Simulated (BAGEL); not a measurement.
# BCNF2 (SMILES N#CB(F)F), step by step

Wanted: a single-point energy (HF/def2-SV(P)), then the energy (NEVPT2(2,2)/def2-SV(P)), then a single-point energy (CASPT2(2,2)/def2-SV(P)) of BCNF2. 

The calculation is run with BAGEL 1.2.2.

## 1. Starting point

BCNF2: 5 atoms, total charge 0, spin state singlet. As SMILES, `N#CB(F)F`. The C2–B3 distance was set to 2.084 Å, away from the relaxed value.

Bond lengths: N1–C2 1.150 Å, B3–F4 1.306 Å, B3–F5 1.306 Å. Angles: F4–B3–F5 120.2°. A long bond or contact: C2–B3 2.084 Å.

## 2. The energy at HF/def2-SV(P) (density fitting with svp-jkfit) (run 1)

Contents of input.json:

```json
{ "bagel" : [

{
  "title" : "molecule",
  "basis" : "def2-sv_p_.json",
  "df_basis" : "svp-jkfit",
  "angstrom" : false,
  "geometry" : [
    { "atom" : "N", "xyz" : [ -1.70280387,  4.25652873,  1.90593997 ] },
    { "atom" : "C", "xyz" : [ -0.95503924,  2.39533747,  1.07124795 ] },
    { "atom" : "B", "xyz" : [  0.40062194, -0.97774430, -0.44181797 ] },
    { "atom" : "F", "xyz" : [  2.74237055, -1.64935296, -0.04951082 ] },
    { "atom" : "F", "xyz" : [ -1.09358451, -2.41488101, -1.77993304 ] }
  ]
},
{
  "title" : "hf"
},
{
  "title" : "print",
  "file" : "orbitals.molden",
  "orbitals" : true
}

]}
```

The basis set def2-SV(P) is read from a file made from the Basis Set Exchange's data (not shown).

Run with:

```
$ BAGEL_NUM_THREADS=1 BAGEL input.json > input.out
```

Output:

```text
* using 1 threads per process

  ===============================================================
  ===============================================================

  *** Geometry ***

  { "atom" : "N", "xyz" : [     -1.702804,      4.256529,      1.905940 ] },
  { "atom" : "C", "xyz" : [     -0.955039,      2.395337,      1.071248 ] },
  { "atom" : "B", "xyz" : [      0.400622,     -0.977744,     -0.441818 ] },
  { "atom" : "F", "xyz" : [      2.742371,     -1.649353,     -0.049511 ] },
  { "atom" : "F", "xyz" : [     -1.093585,     -2.414881,     -1.779933 ] },

  Number of auxiliary basis functions:      381

  Since a DF basis is specified, we compute 2- and 3-index integrals:
    o Being stored without compression. Storage requirement is 0.015 GB

  Number of basis functions:       70
  Number of electrons      :       36

    * METHOD: MOLECULE                             0.08

  *** RHF ***

  === Nuclear Repulsion ===
   123.8776974276

      * DIIS with orbital gradients will be used.

  === RHF iteration (def2-sv_p_.json) ===
      0       -315.40371295          0.02742033           0.02
      1       -315.52922649          0.02195645           0.02
      2       -315.67536550          0.00269313           0.02
      3       -315.67834406          0.00133262           0.02
      4       -315.67918306          0.00018797           0.02
      5       -315.67921356          0.00007163           0.02
      6       -315.67921712          0.00002506           0.02
      7       -315.67921758          0.00000577           0.02
      8       -315.67921762          0.00000326           0.02
      9       -315.67921764          0.00000162           0.02
     10       -315.67921764          0.00000084           0.02
     11       -315.67921764          0.00000020           0.02
     12       -315.67921764          0.00000007           0.02
     13       -315.67921764          0.00000002           0.02
     14       -315.67921764          0.00000001           0.02
    * SCF iteration converged.

    * Permanent dipole moment:
           (   -0.511256,     1.272323,     0.570723) a.u.

    * METHOD: HF                                   0.35

    * METHOD: PRINT                                0.00

  ===============================================================
```

It took 0.7 s on 1 thread of Intel Xeon 6975P-C (Granite Rapids), shared host; peak memory 0.14 GiB.

## 3. The energy at NEVPT2(2,2)/def2-SV(P) (density fitting with svp-jkfit) (run 2)

Contents of job.json:

```json
{ "bagel": [

{
  "title": "molecule",
  "basis": "def2-sv_p_.json",
  "df_basis": "svp-jkfit",
  "geometry": [
    { "atom": "N", "xyz": [    -1.70280387,     4.25652873,     1.90593997 ] },
    { "atom": "C", "xyz": [    -0.95503924,     2.39533747,     1.07124795 ] },
    { "atom": "B", "xyz": [     0.40062194,    -0.97774430,    -0.44181797 ] },
    { "atom": "F", "xyz": [     2.74237055,    -1.64935296,    -0.04951082 ] },
    { "atom": "F", "xyz": [    -1.09358451,    -2.41488101,    -1.77993304 ] }
  ]
},

{ "title": "hf" },

{ "title": "nevpt2", "nstate": 1, "nact": 2, "nclosed": 17, "active": [15, 20], "maxiter": 200, "natocc": true, "ncore": 5 },

{ "title": "print", "file": "orbitals.molden", "orbitals": true }

]}
```

The basis set def2-SV(P) is read from a file made from the Basis Set Exchange's data (not shown).

Run with:

```
$ BAGEL_NUM_THREADS=1 BAGEL job.json > job.out
```

Output:

```text
* using 1 threads per process

  ===============================================================
  ===============================================================

  *** Geometry ***

  { "atom" : "N", "xyz" : [     -1.702804,      4.256529,      1.905940 ] },
  { "atom" : "C", "xyz" : [     -0.955039,      2.395337,      1.071248 ] },
  { "atom" : "B", "xyz" : [      0.400622,     -0.977744,     -0.441818 ] },
  { "atom" : "F", "xyz" : [      2.742371,     -1.649353,     -0.049511 ] },
  { "atom" : "F", "xyz" : [     -1.093585,     -2.414881,     -1.779933 ] },

  Number of auxiliary basis functions:      381

  Since a DF basis is specified, we compute 2- and 3-index integrals:
    o Being stored without compression. Storage requirement is 0.015 GB

[... 18 lines left out ...]
    * SCF iteration converged.
[... 1 line left out ...]
    * Permanent dipole moment:
[... 28 lines left out ...]
    * Second-order optimization converged. *

     guess   0:   closed 1.                   open ..

  === FCI iteration ===

      0  0      -315.67840725     7.71e-02      0.00
      1  0      -315.70110416     6.50e-03      0.00
      2  0 *    -315.70136590     1.70e-15      0.00

     * ci vector, state   0, <S^2> = 0.0000
       2.     0.9890392933
       .2    -0.1476525528

  === DF-NEVPT2 calculation ===

    * 3-index integral transformation done
    * assembly done

      NEVPT2 correlation energy:   -0.6977514097      0.08

          (+0)     -0.6256614038
          (+0)'    -0.0183484160
          (+1)     -0.0167406027
          (+1)'    -0.0000000000
          (+2)     -0.0002720074
          (-1)     -0.0305917538
          (-1)'     0.0000000000
          (-2)     -0.0061372260

      NEVPT2 total energy:       -316.3991173085

    * METHOD: NEVPT2                               1.40

    * METHOD: PRINT                                0.00

  ===============================================================
```

It took 2.1 s on 1 thread of Intel Xeon 6975P-C (Granite Rapids), shared host; peak memory 0.14 GiB.

## 4. The energy at CASPT2(2,2)/def2-SV(P) (density fitting with svp-jkfit) (run 3)

Contents of job.json:

```json
{ "bagel" : [

{
  "title" : "molecule",
  "basis" : "def2-sv_p_.json",
  "df_basis" : "svp-jkfit",
  "geometry" : [
    { "atom" : "N", "xyz" : [ -1.70280387,  4.25652873,  1.90593997 ] },
    { "atom" : "C", "xyz" : [ -0.95503924,  2.39533747,  1.07124795 ] },
    { "atom" : "B", "xyz" : [  0.40062194, -0.97774430, -0.44181797 ] },
    { "atom" : "F", "xyz" : [  2.74237055, -1.64935296, -0.04951082 ] },
    { "atom" : "F", "xyz" : [ -1.09358451, -2.41488101, -1.77993304 ] }
  ]
},
{ "title" : "hf" },
{ "title" : "casscf", "nstate" : 1, "nact" : 2, "nclosed" : 17, "nspin" : 0, "active" : [15, 20], "maxiter" : 200, "natocc" : true },
{ "title" : "print", "file" : "orbitals.molden", "orbitals" : true },
{ "title" : "smith", "method" : "caspt2", "ms" : true, "xms" : true, "sssr" : true, "shift" : 0.2, "shift_imag" : true, "ncore" : 5 }

]}
```

The basis set def2-SV(P) is read from a file made from the Basis Set Exchange's data (not shown).

Run with:

```
$ BAGEL_NUM_THREADS=1 BAGEL job.json > job.out
```

Output:

```text
* using 1 threads per process

  ===============================================================
  ===============================================================

  *** Geometry ***

  { "atom" : "N", "xyz" : [     -1.702804,      4.256529,      1.905940 ] },
  { "atom" : "C", "xyz" : [     -0.955039,      2.395337,      1.071248 ] },
  { "atom" : "B", "xyz" : [      0.400622,     -0.977744,     -0.441818 ] },
  { "atom" : "F", "xyz" : [      2.742371,     -1.649353,     -0.049511 ] },
  { "atom" : "F", "xyz" : [     -1.093585,     -2.414881,     -1.779933 ] },

  Number of auxiliary basis functions:      381

  Since a DF basis is specified, we compute 2- and 3-index integrals:
    o Being stored without compression. Storage requirement is 0.015 GB

[... 18 lines left out ...]
    * SCF iteration converged.
[... 1 line left out ...]
    * Permanent dipole moment:
[... 27 lines left out ...]
    * Second-order optimization converged. *
[... 9 lines left out ...]
     * ci vector, state   0, <S^2> = 0.0000
[... 16 lines left out ...]
    * Zeroth order energy : state  0       -1.1771267725
[... 4 lines left out ...]
       #      aibj      arbs      arbi      airj      risj      airs      arst      rist         Etot      error   time
[... 2 lines left out ...]
       0  -0.62505  -0.00748  -0.03114  -0.01849  -0.00042  -0.01577  -0.00000  -0.00000   -0.6983344  0.0014498   0.05
       1  -0.62527  -0.00751  -0.03125  -0.01872  -0.00044  -0.01604  -0.00000  -0.00000   -0.6992282  0.0001968   0.04
       2  -0.62528  -0.00751  -0.03125  -0.01872  -0.00044  -0.01604  -0.00000  -0.00000   -0.6992482  0.0000294   0.05
       3  -0.62528  -0.00751  -0.03125  -0.01872  -0.00044  -0.01604   0.00000  -0.00000   -0.6992485  0.0000051   0.06
       4  -0.62528  -0.00751  -0.03125  -0.01872  -0.00044  -0.01604  -0.00000  -0.00000   -0.6992486  0.0000010   0.05

      ------------------------------------------------------------------------------------------------------------------

    * CASPT2 energy : state  0     -316.4035740959
        w/o shift correction       -316.4006144585
        reference weight              0.8341509468

    * METHOD: SMITH                                0.37

  ===============================================================
```

Run time: 2.4 s. Hardware: 1 thread of Intel Xeon 6975P-C (Granite Rapids), shared host; peak memory 0.14 GiB.

## 5. Outcome

| quantity | value |
| --- | --- |
| run 1, HF/def2-SV(P): total energy | -315.67922 Eh |
| run 1, HF/def2-SV(P): dipole moment | 3.78 D |
| run 1, HF/def2-SV(P): HOMO energy | -13.13 eV |
| run 1, HF/def2-SV(P): LUMO energy | 1.90 eV |
| run 1, HF/def2-SV(P): HOMO–LUMO gap | 15.03 eV |
| run 2, NEVPT2(2,2)/def2-SV(P): total energy | -316.39912 Eh |
| run 3, CASPT2(2,2)/def2-SV(P): total energy | -316.40357 Eh |
